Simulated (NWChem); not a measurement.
## Atomisation of trans-1,3,3,3-tetrafluoropropene (C$_{3}$H$_{2}$F$_{4}$)

```
C
C 1 1.3309
F 2 1.3273 1 122.02
H 1 1.0922 2 121.34 3 0.00
H 2 1.0936 3 113.28 1 179.98
C 1 1.4934 4 116.64 2 179.94
F 6 1.3452 1 111.27 4 58.91
F 6 1.3453 7 106.76 1 121.62
F 6 1.3460 7 107.47 8 115.03
```
Charge 0, spin multiplicity 1.

All runs are NWChem calculations. All single points use one geometry, from B3LYP/def2-SVP, a minimum by its harmonic frequencies.

Basis set: def2-SVP. The atomisation energy is electronic alone: no zero-point, thermal, spin-orbit or counterpoise terms. No value is extrapolated to the basis-set limit. Free atoms are single determinants with multiplicities F 2, C 3, H 2. Correlated methods freeze the same cores in atoms and molecule, 7 orbitals in all.

Relative cost: rough, from shared machines, SCF included, HF = 1. Costs are the molecule's.

B3LYP has NWChem's definition, with VWN1-RPA local correlation. GW and range-separated runs recompute their integrals, the others keep them in memory, which bears on the times. No SCF solution was tested for a lower state. Open-shell Hartree-Fock references start from PBE0 orbitals; any time given for them includes that run.

```csv
method,atomisation energy (kcal/mol),relative cost
HF,643.8,1
LDA (SVWN5),…,under 3
B3LYP,923.2,under 3
PBE0,936.8,under 3
PBE,977.4,under 3
MP2,…,under 3
BP86,968.1,under 3
TPSS,933.9,4
CAM-B3LYP,…,20
```

Some entries are withheld; supply them.


- LDA (SVWN5), atomisation energy (kcal/mol): 1128.5
- MP2, atomisation energy (kcal/mol): 903.8
- CAM-B3LYP, atomisation energy (kcal/mol): 937.3
